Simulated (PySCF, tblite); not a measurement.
# C3H10BrGeN: geometry, infrared bands and NMR shifts

Wanted: the infrared bands and NMR shifts of C3H10BrGeN (`CC[CH2][Ge@H]([NH2])[Br]`), by calculation.

Computed with tblite 0.8.0 and PySCF 2.14.0, with density-fitted response routines of our own, on a single molecule in the gas phase. Atoms are numbered from 0 throughout.

## (1) Starting geometry

16 atoms, charge 0, multiplicity 1; geometry from: force field or distance geometry start.

Bonds of the start (Å): C0–C1 1.54, C1–C2 1.53, C2–Ge3 1.96, Ge3–N4 1.85, Ge3–Br5 2.32, C0–H6 1.11, C0–H7 1.11, C0–H8 1.11, C1–H9 1.10, C1–H10 1.11, C2–H11 1.10, C2–H12 1.11, Ge3–H13 1.55, N4–H14 1.05, N4–H15 1.04.

## (2) Optimising the geometry with GFN2-xTB

The job: settings as JSON, then the geometry in Å.

```
{"job": {"kind": "relax", "xc": "GFN2-xTB", "basis": "xTB"}, "charge": 0, "multiplicity": 1}
C      2.282400    -0.506200    -0.362900
C      0.905000     0.183500    -0.333700
C      0.006000    -0.476500     0.717800
Ge    -1.735600     0.432100     0.762600
N     -2.552500     0.339200    -0.895800
Br    -1.459600     2.650200     1.389100
H      2.162100    -1.572400    -0.634000
H      2.920300    -0.007000    -1.120100
H      2.778300    -0.425800     0.628100
H      0.439400     0.104700    -1.325600
H      1.048400     1.251400    -0.078000
H      0.454600    -0.412100     1.724500
H     -0.173300    -1.540000     0.469600
H     -2.630600    -0.286600     1.811000
H     -1.972500     0.923000    -1.551400
H     -2.479900    -0.648800    -1.212500
```

Command:

```console
OMP_NUM_THREADS=1 python probes_run.py task.json out
```

This one command runs all jobs of the session in turn.

The program printed:

```text
step      E/eV     max force
  0    -557.77611    1.290
  1    -557.85982    0.473
  2    -557.89932    0.620
  3    -557.91610    0.341
  4    -557.93148    0.294
  5    -557.94339    0.302
  6    -557.95879    0.390
  7    -557.97203    0.399
  8    -557.98508    0.277
  9    -557.99450    0.197
 10    -558.00091    0.185
 11    -558.00527    0.151
 12    -558.00929    0.166
 13    -558.01312    0.121
 14    -558.01622    0.124
 15    -558.01862    0.126
 16    -558.02088    0.132
 17    -558.02335    0.123
 18    -558.02586    0.137
 19    -558.02835    0.137
 20    -558.03105    0.132
 21    -558.03407    0.182
 22    -558.03693    0.154
 23    -558.03900    0.119
 24    -558.04024    0.097
 25    -558.04101    0.062
 26    -558.04154    0.061
 27    -558.04199    0.068
 28    -558.04239    0.082
 29    -558.04272    0.059
 30    -558.04298    0.041
 31    -558.04322    0.041
 32    -558.04353    0.068
 33    -558.04393    0.084
 34    -558.04432    0.060
 35    -558.04460    0.045
 36    -558.04484    0.047
 37    -558.04515    0.060
 38    -558.04556    0.071
 39    -558.04595    0.049
 40    -558.04624    0.033
 41    -558.04650    0.048
 42    -558.04682    0.072
 43    -558.04714    0.065
 44    -558.04733    0.032
 45    -558.04742    0.026
 46    -558.04750    0.029
 47    -558.04763    0.043
 48    -558.04784    0.057
 49    -558.04808    0.051
 50    -558.04824    0.027
 51    -558.04832    0.023
 52    -558.04838    0.023
 53    -558.04848    0.028
 54    -558.04859    0.032
 55    -558.04869    0.027
 56    -558.04876    0.018
 57    -558.04882    0.018
 58    -558.04887    0.017
 59    -558.04892    0.020
 60    -558.04897    0.016
 61    -558.04900    0.014
 62    -558.04903    0.014
 63    -558.04906    0.017
 64    -558.04908    0.017
 65    -558.04911    0.014
 66    -558.04913    0.014
 67    -558.04916    0.019
 68    -558.04921    0.031
 69    -558.04928    0.040
 70    -558.04939    0.040
 71    -558.04950    0.030
 72    -558.04962    0.023
 73    -558.04974    0.031
 74    -558.04987    0.039
 75    -558.05001    0.032
 76    -558.05010    0.018
 77    -558.05015    0.018
 78    -558.05018    0.016
 79    -558.05020    0.014
 80    -558.05022    0.008
```

Along the way: (not every step is listed)

```
step  energy from step 0 (eV)  largest force (eV/Å)
   0                   0.0000                1.2899
   1                  -0.0837                0.4730
   2                  -0.1232                0.6197
   3                  -0.1400                0.3415
   4                  -0.1554                0.2936
   5                  -0.1673                0.3021
   6                  -0.1827                0.3900
   7                  -0.1959                0.3993
   8                  -0.2090                0.2770
  14                  -0.2401                0.1241
  20                  -0.2549                0.1323
  26                  -0.2654                0.0608
  32                  -0.2674                0.0678
  38                  -0.2695                0.0713
  44                  -0.2712                0.0320
  50                  -0.2721                0.0272
  56                  -0.2726                0.0178
  62                  -0.2729                0.0145
  68                  -0.2731                0.0306
  74                  -0.2738                0.0388
  75                  -0.2739                0.0322
  76                  -0.2740                0.0175
  77                  -0.2740                0.0181
  78                  -0.2741                0.0155
  79                  -0.2741                0.0140
  80                  -0.2741                0.0081
```

Close pairs (by a distance rule), those that changed most:

```
   bond  before (Å)  after (Å)  change (Å)
 C2–Ge3       1.965      2.008      +0.043
 N4–H14       1.052      1.011      -0.041
Ge3–Br5       2.321      2.284      -0.037
 Ge3–N4       1.851      1.816      -0.035
Ge3–H13       1.555      1.522      -0.033
 N4–H15       1.040      1.008      -0.032
  C0–H8       1.111      1.088      -0.023
  C0–H7       1.109      1.088      -0.021
```

The final coordinates are the input of the step that follows.

## (3) Harmonic vibrations with GFN2-xTB

The job: settings as JSON, then the geometry in Å.

```
{"job": {"kind": "ir", "xc": "GFN2-xTB", "basis": "xTB"}, "charge": 0, "multiplicity": 1}
C      2.396967    -0.500891    -0.308830
C      1.014776     0.139764    -0.325251
C      0.086298    -0.506511     0.694766
Ge    -1.734536     0.338628     0.721168
N     -2.683699     0.414058    -0.825165
Br    -1.480524     2.544054     1.257781
H      2.330023    -1.562037    -0.542505
H      3.044566    -0.026929    -1.042753
H      2.853693    -0.393259     0.672778
H      0.585368     0.042665    -1.327993
H      1.111357     1.207969    -0.107726
H      0.520660    -0.429321     1.692243
H     -0.034230    -1.569001     0.477332
H     -2.691308    -0.251309     1.746922
H     -2.345809     1.019539    -1.560487
H     -2.981201    -0.458475    -1.233691
```

The program printed:

```text
mode    cm-1     km/mol
  1      40.7      1.83
  2      60.7      2.24
  3      95.3      3.10
  4     140.7      9.78
  5     163.0      1.63
  6     171.4     28.05
  7     234.1      2.58
  8     237.3     11.26
  9     278.4      5.12
 10     305.2     11.44
 11     501.0    219.52
 12     575.4      0.69
 13     605.3    118.47
 14     642.7     43.76
 15     670.0    218.65
 16     713.2     56.96
 17     773.0    148.79
 18     834.8     14.15
 19     943.9      0.97
 20     993.8     28.81
 21    1076.5      8.25
 22    1107.8     16.00
 23    1207.7      2.17
 24    1218.0      1.07
 25    1283.2      3.21
 26    1347.1      1.16
 27    1417.6      1.11
 28    1459.3      1.16
 29    1485.3     27.83
 30    1488.4     21.06
 31    1501.9      3.85
 32    1503.2      2.12
 33    1835.4    414.54
 34    2933.8     27.57
 35    2953.4     22.98
 36    2958.8     70.19
 37    2974.5     15.74
 38    3024.7     47.17
 39    3033.1     36.98
 40    3038.4     28.85
 41    3427.2      4.93
 42    3468.8      3.50
```

Which atoms move in the most intense modes:

```
cm⁻¹  km/mol                                  atoms
 501   219.5            N4 37 %, H14 30 %, H15 26 %
 605   118.5                               H13 81 %
 670   218.7                     H13 60 %, H15 12 %
 713    57.0   H12 28 %, H11 27 %, C2 14 %, H9 11 %
 773   148.8  H14 32 %, H15 29 %, H13 19 %, N4 13 %
1835   414.5                               H13 98 %
2959    70.2                     H12 65 %, H11 17 %
3025    47.2                                H6 87 %
```

## (4) Nuclear shieldings: PBE0/pcSseg-1

The job, as its differences from that of step 3:

```diff
@@ -1,2 +1,2 @@
-{"job": {"kind": "ir", "xc": "GFN2-xTB", "basis": "xTB"}, "charge": 0, "multiplicity": 1}
+{"job": {"kind": "nmr", "xc": "PBE0", "basis": "pcSseg-1"}, "charge": 0, "multiplicity": 1}
 C      2.396967    -0.500891    -0.308830
```

With the program's defaults for keys left out, this is: GIAO PBE0/pcSseg-1 NMR shielding, non-relativistic, gas phase.

The program printed:

```text
coarse grid: 60128 points
cycle   1  E = -4824.9094689616  dE = -1.491e+00  |g| = 1.200e+00  |ddm| = 3.642e+00
cycle   2  E = -4824.8414336260  dE =  6.804e-02  |g| = 1.179e+00  |ddm| = 1.284e+00
cycle   3  E = -4825.0186272376  dE = -1.772e-01  |g| = 2.172e-01  |ddm| = 8.864e-01
cycle   4  E = -4825.0261811103  dE = -7.554e-03  |g| = 5.590e-02  |ddm| = 1.741e-01
cycle   5  E = -4825.0266719211  dE = -4.908e-04  |g| = 1.693e-02  |ddm| = 5.212e-02
cycle   6  E = -4825.0267306267  dE = -5.871e-05  |g| = 2.353e-03  |ddm| = 1.617e-02
cycle   7  E = -4825.0267316131  dE = -9.863e-07  |g| = 7.579e-04  |ddm| = 2.853e-03
final grid: 124448 points
cycle   8  E = -4825.0267659244  dE =  4.231e-09  |g| = 9.077e-04  |ddm| = 2.082e-03
cycle   9  E = -4825.0267658010  dE =  1.234e-07  |g| = 1.155e-03  |ddm| = 1.834e-03
cycle  10  E = -4825.0267661209  dE = -3.199e-07  |g| = 1.041e-04  |ddm| = 1.036e-03
cycle  11  E = -4825.0267661230  dE = -2.102e-09  |g| = 1.407e-05  |ddm| = 1.020e-04
cycle  12  E = -4825.0267661231  dE = -3.547e-11  |g| = 5.545e-06  |ddm| = 1.481e-05
converged SCF energy = -4825.0267661231

GIAO shielding tensors (ppm)
atom      isotropic    diamagn.    paramagn.     s11        s22        s33       span
  0 C      166.934     245.764     -78.831    153.452    159.077    188.273     34.822
  1 C      167.345     248.797     -81.452    160.817    167.619    173.599     12.783
  2 C      153.464     254.066    -100.602    138.536    148.000    173.855     35.319
  3 Ge    1262.849    2753.394   -1490.545   1140.493   1316.306   1331.747    191.254
  4 N      248.912     320.390     -71.478    202.682    248.972    295.082     92.400
  5 Br    2729.398    3124.586    -395.187   2431.622   2826.266   2930.307    498.685
  6 H       30.774      29.568       1.206     26.422     28.804     37.096     10.674
  7 H       30.264      28.371       1.894     25.260     27.417     38.117     12.857
  8 H       30.737      29.261       1.476     26.365     29.062     36.784     10.419
  9 H       30.280      33.471      -3.191     24.039     31.911     34.892     10.853
 10 H       29.885      32.519      -2.634     22.629     32.107     34.918     12.289
 11 H       30.595      32.437      -1.841     26.241     30.002     35.543      9.302
 12 H       30.721      33.186      -2.465     26.008     29.838     36.316     10.308
 13 H       25.748      26.918      -1.169     19.010     19.957     38.278     19.268
 14 H       31.076      32.448      -1.372     23.438     28.157     41.633     18.196
 15 H       31.783      31.604       0.179     23.250     25.896     46.204     22.955
```

Run time: 2.2 min. Hardware: 1 thread of Intel Xeon at 2.50GHz, shared host; peak memory 0.84 GiB.

Shifts follow as δ = σ(reference) − σ, with reference shieldings (ppm) from runs at the same level and on the same kind of geometry: 1H TMS 31.72, 13C TMS 186.9, 15N NH3 267.7, 73Ge GeMe4 1331, 79Br HBr 2622. The references are single molecules in the gas phase, so shifts against H2O, NH3, PH3, H3PO4 or CFCl3 are not on the usual liquid scales and can be off by tens of ppm. Atoms listed in one row are averaged.

```
     atoms                                 environment  σ (ppm)  δ (ppm)
        C2                        sp3 CH2 bonded to Ge    153.5     33.5
        C0                               methyl carbon    166.9     20.0
        C1                                     sp3 CH2    167.3     19.6
       H13  hydrogen on a germanium bonded to C, Br, N    25.75     5.97
       H10                      hydrogen on an sp3 CH2    29.88     1.83
        H9                      hydrogen on an sp3 CH2    30.28     1.44
H6, H7, H8                 hydrogen on a methyl carbon    30.59     1.13
       H11         hydrogen on an sp3 CH2 bonded to Ge    30.60     1.12
       H12         hydrogen on an sp3 CH2 bonded to Ge    30.72     1.00
  H14, H15         hydrogen on a nitrogen bonded to Ge    31.43     0.29
       Ge3             germanium bonded to C, Br, N, H     1263       68
        N4                  nitrogen bonded to Ge, 2 H    248.9     18.8
       Br5                        bromine bonded to Ge     2729     -107
```

Charges from the same density, by scheme (e):

```
atoms  Mulliken    IAO  Hirshfeld  ESP fit
   C0     -0.24  -0.41      -0.12    -0.48
   C1     -0.29  -0.24      -0.07     0.39
   C2     -0.51  -0.51      -0.15    -0.43
  Ge3      0.86   0.86       0.41     0.42
   N4     -0.66  -0.81      -0.33    -0.93
  Br5     -0.39  -0.28      -0.15    -0.18
```

Mayer bond orders: C0–C1 1.06, C1–C2 1.01, C2–Ge3 0.90, Ge3–N4 0.98, Ge3–Br5 0.89.

## (5) Summary of results

```
                                                              quantity                                         value
                             strongest single infrared mode (GFN2-xTB)                         1835 cm⁻¹, 415 km/mol
                                          zero-point energy (GFN2-xTB)                                 78.2 kcal/mol
                                13C shifts against TMS (PBE0/pcSseg-1)                          33.5, 20.0, 19.6 ppm
1H shifts against TMS (PBE0/pcSseg-1, means over atoms taken as alike)  5.97, 1.83, 1.44, 1.13, 1.12, 1.00, 0.29 ppm
                             73Ge shifts against GeMe4 (PBE0/pcSseg-1)                                        68 ppm
                                15N shifts against NH3 (PBE0/pcSseg-1)                                      18.8 ppm
                               79Br shifts against HBr (PBE0/pcSseg-1)                                      -107 ppm
```

**Reading.** Relaxing lowered the energy by 0.274 eV in 80 steps; the close pair that moved most is C2–Ge3, from 1.965 to 2.008 Å. No mode is imaginary among the 42: a minimum at this level. The strongest single mode, at 1835 cm⁻¹, moves mainly H13. GFN2-xTB is a fitted tight-binding method: band positions and strengths are rough. Its intensities can rank the bands wrongly. At PBE0/pcSseg-1: Shielding is most anisotropic at Br5 (span 499 ppm, paramagnetic term -395 ppm). Spin-orbit coupling is left out, which matters for shieldings and couplings at and beside the heavy atoms.
